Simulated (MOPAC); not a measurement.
**C2H4FGeNO (SMILES C[O][GeH]([F])[C]#N): PM7**

What is the adiabatic ionisation energy of C2H4FGeNO at PM7? 

Program for the calculation: MOPAC 23.2.5.

2 further runs of the same task are left out: 1 that didn't finish, 1 set aside as unsound or not needed.

### 1 Starting point

C2H4FGeNO has 10 atoms, charge 0, and is taken as a singlet. As SMILES, `C[O][GeH]([F])[C]#N`. All atoms were displaced at random from a relaxed shape. The run starts from this shape.

Bond lengths: C1–O2 1.406 Å, O2–Ge3 1.746 Å, Ge3–F4 1.729 Å, Ge3–C5 1.912 Å, C5–N6 1.169 Å, C1–H7 1.090 Å, C1–H8 1.090 Å, C1–H9 1.077 Å, Ge3–H10 1.533 Å. Some angles: C1–O2–Ge3 120.2°, O2–Ge3–F4 109.8°, O2–Ge3–C5 105.1°, F4–Ge3–C5 105.7°, Ge3–C5–N6 176.8°, O2–C1–H7 107.6°, O2–C1–H8 110.1°, O2–C1–H9 112.6°, O2–Ge3–H10 114.8°, F4–Ge3–H10 107.5°.

### 2 A structure relaxation at PM7

Input file calc.mop:

```
EF DISP GRADIENTS BONDS SINGLET CYCLES=300 GNORM=0.02 PM7 AUX(PRECISION=6) THREADS=1
C2H4FGeNO, PM7

C      0.389779    -1.724072     0.231652
O     -0.087997    -0.473943     0.663663
Ge    -0.046250     0.901869    -0.411060
F     -1.178892     0.675043    -1.698103
C     -0.723063     2.360726     0.622510
N     -1.085478     3.287671     1.235819
H      0.401685    -2.389196     1.094698
H     -0.290698    -2.150328    -0.505709
H      1.381355    -1.667334    -0.185735
H      1.320894     1.180437    -1.045522
```

Started as:

```
$ mopac calc.mop
```

calc.out (excerpt; [...] marks lines left out):

```text
MOPAC v23.2.5
PM7 CALCULATION RESULTS
[...]
 *  GNORM      - EXIT WHEN GRADIENT NORM DROPS BELOW 0.020
[...]
           Empirical Formula: C2 H4 N O Ge F  =    10 atoms
      MOLECULAR POINT GROUP   :   C1
[...]
 CYCLE:     1 TIME:   0.004 TIME LEFT:  2.00D  GRAD.:   100.213 HEAT: -59.57812
[...]
 CYCLE:   107 TIME:   0.000 TIME LEFT:  2.00D  GRAD.:     0.024 HEAT: -78.23910
[...]
     SCF FIELD WAS ACHIEVED
[...]
                              SUM =        -78.23910 KCAL/MOL = FINAL HEAT OF FORMATION
          TOTAL ENERGY            =      -1334.96506 EV
          ELECTRONIC ENERGY       =      -3873.16140 EV
          CORE-CORE REPULSION     =       2538.19635 EV
          COSMO AREA              =        133.41 SQUARE ANGSTROMS
          COSMO VOLUME            =        123.39 CUBIC ANGSTROMS
          GRADIENT NORM           =          0.02357          =       0.00745 PER ATOM
          IONIZATION POTENTIAL    =         10.806577 EV
          HOMO LUMO ENERGIES (EV) =        -10.807 -1.178
          NO. OF FILLED LEVELS    =         17
          MOLECULAR WEIGHT        =        149.6481         POINT GROUP:  C1
[...]
                             CARTESIAN COORDINATES
   1    C       -0.055222143    -1.407438512     0.588008679
   2    O        0.660135236    -0.393242916    -0.023489265
   3   Ge        0.041723431     1.010968880    -0.682694513
   4    F       -1.012405124     0.655724504    -1.604262100
   5    C       -0.761695918     1.991538042     0.740037086
   6    N       -1.246712921     2.570627764     1.610971346
   7    H       -0.716207525    -0.998719894     1.364335854
   8    H       -0.634195814    -1.954911141    -0.168700860
   9    H        0.713590301    -2.058266759     1.034040792
  10    H        1.270523319     1.676401386    -1.270765698
           Empirical Formula: C2 H4 N O Ge F  =    10 atoms
[...]
              NET ATOMIC CHARGES AND DIPOLE CONTRIBUTIONS
  ATOM NO.   TYPE          CHARGE      No. of ELECS.   s-Pop       p-Pop
    1          C          -0.088835        4.0888     1.07379     3.01504
    2          O          -0.606628        6.6066     1.74367     4.86296
    3         Ge           0.807848        3.1922     1.08612     2.10603
    4          F          -0.443573        7.4436     1.92210     5.52147
    5          C           0.007822        3.9922     1.21092     2.78125
    6          N          -0.265324        5.2653     1.82197     3.44335
    7          H           0.117815        0.8822     0.88218
    8          H           0.125018        0.8750     0.87498
    9          H           0.131783        0.8682     0.86822
   10          H           0.214074        0.7859     0.78593
 DIPOLE           X         Y         Z       TOTAL
 POINT-CHG.     2.951    -0.247    -1.420     3.284
 HYBRID        -0.476    -0.418    -0.216     0.669
 SUM            2.475    -0.665    -1.636     3.041
[...]
 * JOB ENDED NORMALLY *
[...]
```

It took 0.26 s on 1 thread of Arm Neoverse V1, shared host.

Step by step:

```
step  energy from the first frame kept (eV)  largest force (eV/Å)
   0                                 0.0000                2.6636
   5                                -0.5166                1.5556
  10                                -0.5727                0.1504
  15                                -0.5817                0.1210
  20                                -0.5883                0.0640
  25                                -0.5963                0.1039
  30                                -0.6158                0.4948
  35                                -0.6452                0.2198
  40                                -0.6967                0.1536
  45                                -0.7591                0.3218
  50                                -0.7926                0.1575
  55                                -0.7965                0.0367
  60                                -0.7967                0.0162
  65                                -0.7982                0.0856
  70                                -0.8023                0.0896
  75                                -0.8057                0.1565
  80                                -0.8083                0.0359
  85                                -0.8089                0.0339
  90                                -0.8092                0.0199
  95                                -0.8092                0.0021
 100                                -0.8092                0.0023
 105                                -0.8092                0.0013
 106                                -0.8092                0.0006
```

After the run. Bond lengths: C1–O2 1.384 Å, O2–Ge3 1.670 Å, Ge3–F4 1.445 Å, Ge3–C5 1.906 Å, C5–N6 1.153 Å, C1–H7 1.098 Å, C1–H8 1.099 Å, C1–H9 1.102 Å, Ge3–H10 1.516 Å. Some angles: C1–O2–Ge3 126.8°, O2–Ge3–F4 108.4°, O2–Ge3–C5 107.1°, F4–Ge3–C5 107.2°, Ge3–C5–N6 179.1°, O2–C1–H7 110.5°, O2–C1–H8 109.5°, O2–C1–H9 104.5°, O2–Ge3–H10 102.8°, F4–Ge3–H10 116.9°.

### 3 The doublet cation: a structure relaxation at PM7

Input file job.mop:

```
PM7 CYCLES=300 DISP GNORM=0.05 UHF DOUBLET CHARGE=1 AUX(PRECISION=9) THREADS=1
C2H4FGeNO charge 1

C     -0.055222 +1    -1.407439 +1     0.588009 +1
O      0.660135 +1    -0.393243 +1    -0.023489 +1
Ge     0.041723 +1     1.010969 +1    -0.682695 +1
F     -1.012405 +1     0.655725 +1    -1.604262 +1
C     -0.761696 +1     1.991538 +1     0.740037 +1
N     -1.246713 +1     2.570628 +1     1.610971 +1
H     -0.716208 +1    -0.998720 +1     1.364336 +1
H     -0.634196 +1    -1.954911 +1    -0.168701 +1
H      0.713590 +1    -2.058267 +1     1.034041 +1
H      1.270523 +1     1.676401 +1    -1.270766 +1
```

Started as:

```
$ mopac job.mop
```

job.out (excerpt; [...] marks lines left out):

```text
MOPAC v23.2.5
PM7 CALCULATION RESULTS
[...]
 *  GNORM      - EXIT WHEN GRADIENT NORM DROPS BELOW 0.050
[...]
           Empirical Formula: C2 H4 N O Ge F  =    10 atoms
      MOLECULAR POINT GROUP   :   C1
[...]
 CYCLE:     1 TIME:   0.020 TIME LEFT:  2.00D  GRAD.:   142.369 HEAT:  154.3666
[...]
 CYCLE:   149 TIME:   0.004 TIME LEFT:  2.00D  GRAD.:     0.095 HEAT:  139.8523
[...]
     SCF FIELD WAS ACHIEVED
[...]
                              SUM =        139.85233 KCAL/MOL = FINAL HEAT OF FORMATION
          TOTAL ENERGY            =      -1325.50778 EV
          ELECTRONIC ENERGY       =      -3862.89598 EV
          CORE-CORE REPULSION     =       2537.38820 EV
          COSMO AREA              =        135.03 SQUARE ANGSTROMS
          COSMO VOLUME            =        124.09 CUBIC ANGSTROMS
          GRADIENT NORM           =          0.09478          =       0.02997 PER ATOM
          IONIZATION POTENTIAL    =         16.181812 EV
          ALPHA SOMO LUMO (EV)    =        -16.182 -6.997
          BETA  SOMO LUMO (EV)    =        -16.249 -7.997
          NO. OF ALPHA ELECTRONS  =         17
          NO. OF BETA  ELECTRONS  =         16
          MOLECULAR WEIGHT        =        149.6481         POINT GROUP:  C1
[...]
              NET ATOMIC CHARGES AND DIPOLE CONTRIBUTIONS
  ATOM NO.   TYPE          CHARGE      No. of ELECS.   s-Pop       p-Pop
    1          C          -0.181814        4.1818     1.10508     3.07674
    2          O          -0.191125        6.1911     1.81434     4.37679
    3         Ge           0.985652        3.0143     1.14126     1.87309
    4          F          -0.413236        7.4132     1.91662     5.49662
    5          C          -0.072069        4.0721     1.16824     2.90383
    6          N          -0.068609        5.0686     1.81709     3.25151
    7          H           0.263733        0.7363     0.73627
    8          H           0.194841        0.8052     0.80516
    9          H           0.250105        0.7499     0.74990
   10          H           0.232522        0.7675     0.76748
 DIPOLE           X         Y         Z       TOTAL
 POINT-CHG.     4.613    -4.546     0.172     6.479
 HYBRID        -0.524    -0.444    -0.342     0.767
 SUM            4.090    -4.990    -0.171     6.454
[...]
                    (S**2)  =    0.760706
[...]
 * JOB ENDED NORMALLY *
[...]
```

Run time: 0.63 s. Hardware: 1 thread of Arm Neoverse V1, shared host.

The path in brief:

```
step  energy from the first frame kept (eV)  largest force (eV/Å)
   0                                 0.0000                4.0418
   6                                -0.5118                0.5384
  12                                -0.5525                0.2281
  18                                -0.5663                0.1691
  24                                -0.5757                0.0514
  30                                -0.5832                0.0673
  36                                -0.6018                0.2326
  42                                -0.6109                0.1546
  48                                -0.6201                0.0863
  54                                -0.6222                0.0788
  60                                -0.6227                0.1376
  66                                -0.6257                0.0379
  72                                -0.6270                0.0450
  78                                -0.6281                0.1313
  84                                -0.6288                0.0267
  90                                -0.6292                0.0233
  96                                -0.6292                0.0247
 102                                -0.6291                0.0816
 108                                -0.6289                0.1383
 114                                -0.6292                0.0314
 120                                -0.6293                0.0121
 126                                -0.6292                0.0580
 132                                -0.6294                0.0237
 138                                -0.6294                0.0121
 144                                -0.6294                0.0040
 148                                -0.6294                0.0021
```

After the run. Bond lengths: C1–O2 1.321 Å, O2–Ge3 1.862 Å, Ge3–F4 1.413 Å, Ge3–C5 1.860 Å, C5–N6 1.151 Å, C1–H7 1.145 Å, C1–H8 1.102 Å, C1–H9 1.137 Å, Ge3–H10 1.510 Å. Some angles: C1–O2–Ge3 131.0°, O2–Ge3–F4 97.5°, O2–Ge3–C5 96.1°, F4–Ge3–C5 112.3°, Ge3–C5–N6 178.8°, O2–C1–H7 106.0°, O2–C1–H8 117.2°, O2–C1–H9 107.3°, O2–Ge3–H10 101.4°, F4–Ge3–H10 120.2°.

### 4 Outcome

At PM7:

```
                                                               quantity           value
                                    run 1, PM7: total energy at the end    -49.05906 Eh
                                              run 1, PM7: dipole moment          3.04 D
                                                run 1, PM7: HOMO energy       -10.81 eV
                                                run 1, PM7: LUMO energy        -1.18 eV
                                              run 1, PM7: HOMO–LUMO gap         9.63 eV
                                          run 1, PM7: dispersion energy    -2.70 kJ/mol
                                          run 1, PM7: heat of formation  -78.2 kcal/mol
                                doublet cation: total energy at the end    -48.71151 Eh
                             doublet cation: HOMO energy (over α and β)       -16.18 eV
                             doublet cation: LUMO energy (over α and β)        -8.00 eV
                                      doublet cation: dispersion energy    -2.70 kJ/mol
                                      doublet cation: heat of formation  139.9 kcal/mol
                                                   doublet cation: ⟨S²⟩           0.761
adiabatic ionisation energy (to the doublet cation, no zero-point term)        9.457 eV
```

The adiabatic ionisation energy (to the doublet cation, no zero-point term) is 9.46 eV (912 kJ/mol). The optimisation (run 1, PM7) took 106 steps and changed the energy by -0.809 eV. The optimisation (doublet cation) took 148 steps and changed the energy by -0.629 eV.
